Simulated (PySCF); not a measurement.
# C5H14AlN: runs on many settings

Which settings matter for C5H14AlN (`C[N+]1(C)CC[CH2][AlH2-]1`)?

Computed with PySCF 2.14.0, with density-fitted response routines of our own, on a single molecule, in the gas phase or a continuum. Atoms are numbered from 0 throughout.

## 1. The molecule as given

21 atoms, charge 0, multiplicity 1; geometry from: GFN2-xTB.

Bonds of the start (Å): C0–N1 1.45, N1–C2 1.45, N1–C3 1.46, C3–C4 1.53, C4–C5 1.54, C5–Al6 2.02, Al6–N1 2.06, C0–H7 1.09, C0–H8 1.09, C0–H9 1.09, C2–H10 1.09, C2–H11 1.09, C2–H12 1.10, C3–H13 1.10, C3–H14 1.09, C4–H15 1.09, C4–H16 1.09, C5–H17 1.10, C5–H18 1.10, Al6–H19 1.56, Al6–H20 1.57.

## 2. Shielding tensors: WP04/pcSseg-1

What the job is given:

```
{"job": {"kind": "nmr", "xc": "WP04", "basis": "pcSseg-1", "pop": true, "scf": {"aux": "def2-universal-jkfit", "guess": "vsap"}}, "charge": 0, "multiplicity": 1}
C      1.195391    -0.536162    -1.101844
N      0.686339     0.118662     0.091600
C      1.783379     0.602686     0.911595
C     -0.177898    -0.770678     0.867934
C     -1.447744    -1.109036     0.090331
C     -2.103235     0.196405    -0.402673
Al    -0.633185     1.583322    -0.517260
H      1.938176     0.106482    -1.571741
H      1.648336    -1.505890    -0.870916
H      0.378577    -0.669378    -1.811177
H      1.379386     1.116669     1.782686
H      2.367230     1.320900     0.336965
H      2.435528    -0.213008     1.242683
H      0.367123    -1.677366     1.168234
H     -0.468572    -0.220344     1.767882
H     -2.111647    -1.680424     0.746105
H     -1.201515    -1.756546    -0.753276
H     -2.786244     0.546713     0.391133
H     -2.766617    -0.038137    -1.243863
H      0.046889     2.053185    -1.839332
H     -0.538618     2.548888     0.714461
```

With the program's defaults for keys left out, this is: GIAO WP04/pcSseg-1 NMR shielding, non-relativistic, gas phase.

The run is started by

```sh
OMP_NUM_THREADS=1 python probes_run.py task.json out
```

One launch serves the whole session: the jobs run in the order shown.

Output:

```text
final grid: 154136 points
cycle   1  E = -487.2145333638  dE =  1.544e+01  |g| = 6.536e+00  |ddm| = 2.854e+01
cycle   2  E = -452.4270591282  dE =  3.479e+01  |g| = 1.470e+01  |ddm| = 3.005e+01
cycle   3  E = -490.9574001130  dE = -3.853e+01  |g| = 6.927e+00  |ddm| = 1.029e+01
cycle   4  E = -504.2487805646  dE = -1.329e+01  |g| = 2.259e+00  |ddm| = 5.656e+00
cycle   5  E = -505.2860870246  dE = -1.037e+00  |g| = 1.183e+00  |ddm| = 3.158e+00
cycle   6  E = -505.5951678119  dE = -3.091e-01  |g| = 3.716e-01  |ddm| = 9.572e-01
cycle   7  E = -505.6225204618  dE = -2.735e-02  |g| = 1.730e-01  |ddm| = 4.843e-01
cycle   8  E = -505.6296785037  dE = -7.158e-03  |g| = 4.025e-02  |ddm| = 2.067e-01
cycle   9  E = -505.6299892072  dE = -3.107e-04  |g| = 1.407e-02  |ddm| = 4.019e-02
cycle  10  E = -505.6300321813  dE = -4.297e-05  |g| = 3.502e-03  |ddm| = 1.383e-02
cycle  11  E = -505.6300345418  dE = -2.361e-06  |g| = 1.507e-03  |ddm| = 3.351e-03
cycle  12  E = -505.6300350406  dE = -4.988e-07  |g| = 1.790e-04  |ddm| = 1.162e-03
cycle  13  E = -505.6300350479  dE = -7.287e-09  |g| = 6.133e-05  |ddm| = 2.449e-04
cycle  14  E = -505.6300350487  dE = -7.732e-10  |g| = 2.411e-05  |ddm| = 6.608e-05
converged SCF energy = -505.6300350487

GIAO shielding tensors (ppm)
atom      isotropic    diamagn.    paramagn.     s11        s22        s33       span
  0 C      130.332     249.889    -119.556    103.221    121.416    166.359     63.138
  1 N      203.806     326.807    -123.001    179.494    205.164    226.760     47.266
  2 C      126.479     247.390    -120.912     98.793    110.069    170.573     71.779
  3 C      110.597     252.692    -142.096     79.635    107.782    144.373     64.739
  4 C      144.294     249.869    -105.575    125.258    148.668    158.955     33.697
  5 C      169.096     252.155     -83.059    153.962    164.373    188.953     34.991
  6 Al     407.700     799.175    -391.475    401.677    407.494    413.930     12.252
  7 H       29.598      31.671      -2.074     26.023     27.016     35.755      9.732
  8 H       30.251      31.852      -1.601     26.845     27.368     36.540      9.695
  9 H       29.118      33.244      -4.126     24.626     28.254     34.474      9.848
 10 H       29.280      31.300      -2.020     25.160     27.221     35.460     10.299
 11 H       29.349      30.544      -1.195     25.275     26.826     35.946     10.670
 12 H       29.750      30.280      -0.530     26.280     27.033     35.937      9.658
 13 H       29.712      33.428      -3.716     25.262     29.125     34.750      9.488
 14 H       29.386      34.588      -5.202     25.323     28.698     34.135      8.812
 15 H       29.988      30.132      -0.144     24.899     28.281     36.783     11.884
 16 H       30.420      33.261      -2.841     26.411     29.584     35.267      8.856
 17 H       31.521      31.035       0.487     27.759     28.715     38.090     10.331
 18 H       31.659      30.255       1.404     27.045     28.972     38.960     11.915
 19 H       28.963      32.580      -3.618     25.592     27.551     33.745      8.153
 20 H       28.978      33.011      -4.033     25.736     27.397     33.802      8.066
```

Run time: 30 s. Hardware: 1 thread of Arm Neoverse V2, shared host; peak memory 0.76 GiB.

Shifts follow as δ = σ(reference) − σ, with reference shieldings (ppm) from runs at the same level and on the same kind of geometry: 1H TMS 32.00, 13C TMS 175.1, 15N NH3 249.2. The references are single molecules in the gas phase, so shifts against H2O, NH3, PH3, H3PO4 or CFCl3 are not on the usual liquid scales and can be off by tens of ppm. Atoms listed in one row are averaged.

| atoms | environment | σ (ppm) | δ (ppm) |
| --- | --- | --- | --- |
| C3 | sp3 CH2 bonded to N | 110.6 | 64.5 |
| C0, C2 | methyl carbon bonded to N | 128.4 | 46.7 |
| C4 | sp3 CH2 in a ring | 144.3 | 30.8 |
| C5 | sp3 CH2 bonded to Al | 169.1 | 6.0 |
| H19, H20 | hydrogen on an aluminium bonded to C, N, in a 5-membered ring | 28.97 | 3.03 |
| H13, H14 | hydrogen on an sp3 CH2 bonded to N | 29.55 | 2.45 |
| H7, H8, H9, H10, H11, H12 | hydrogen on a methyl carbon bonded to N | 29.56 | 2.44 |
| H15, H16 | hydrogen on an sp3 CH2 in a ring | 30.20 | 1.79 |
| H17, H18 | hydrogen on an sp3 CH2 bonded to Al | 31.59 | 0.41 |
| N1 | donor nitrogen of a Lewis adduct | 203.8 | 45.4 |
| Al6 | aluminium bonded to C, N, 2 H, in a 5-membered ring | 407.7 | – |

Charges from the same density, by scheme (e):

| atoms | Mulliken | IAO | Hirshfeld | ESP fit |
| --- | --- | --- | --- | --- |
| C0, C2 | 0.06 | -0.30 | -0.02 | -0.45 |
| N1 | -0.78 | -0.24 | -0.04 | 0.16 |
| C3 | 0.06 | -0.15 | 0.01 | -0.29 |
| C4 | -0.12 | -0.25 | -0.06 | 0.07 |
| C5 | -0.50 | -0.64 | -0.22 | -0.48 |
| Al6 | 0.90 | 0.75 | 0.38 | 0.73 |

Mayer bond orders: C0–N1 0.91, N1–C2 0.92, N1–C3 0.88, C3–C4 1.05, C4–C5 1.04, C5–Al6 0.76, Al6–N1 0.33.

Ring of atoms N1, C3, C4, C5, Al6: NICS(0) -4.5, NICS(1) -2.8, NICS(1)zz -1.2 ppm (means of both faces). The ring holds saturated atoms, so no π current runs round it: these values come from its σ bonds, any local π bonds and neighbouring rings, and say nothing of aromaticity.

(Part 1 of 4 ends here.)
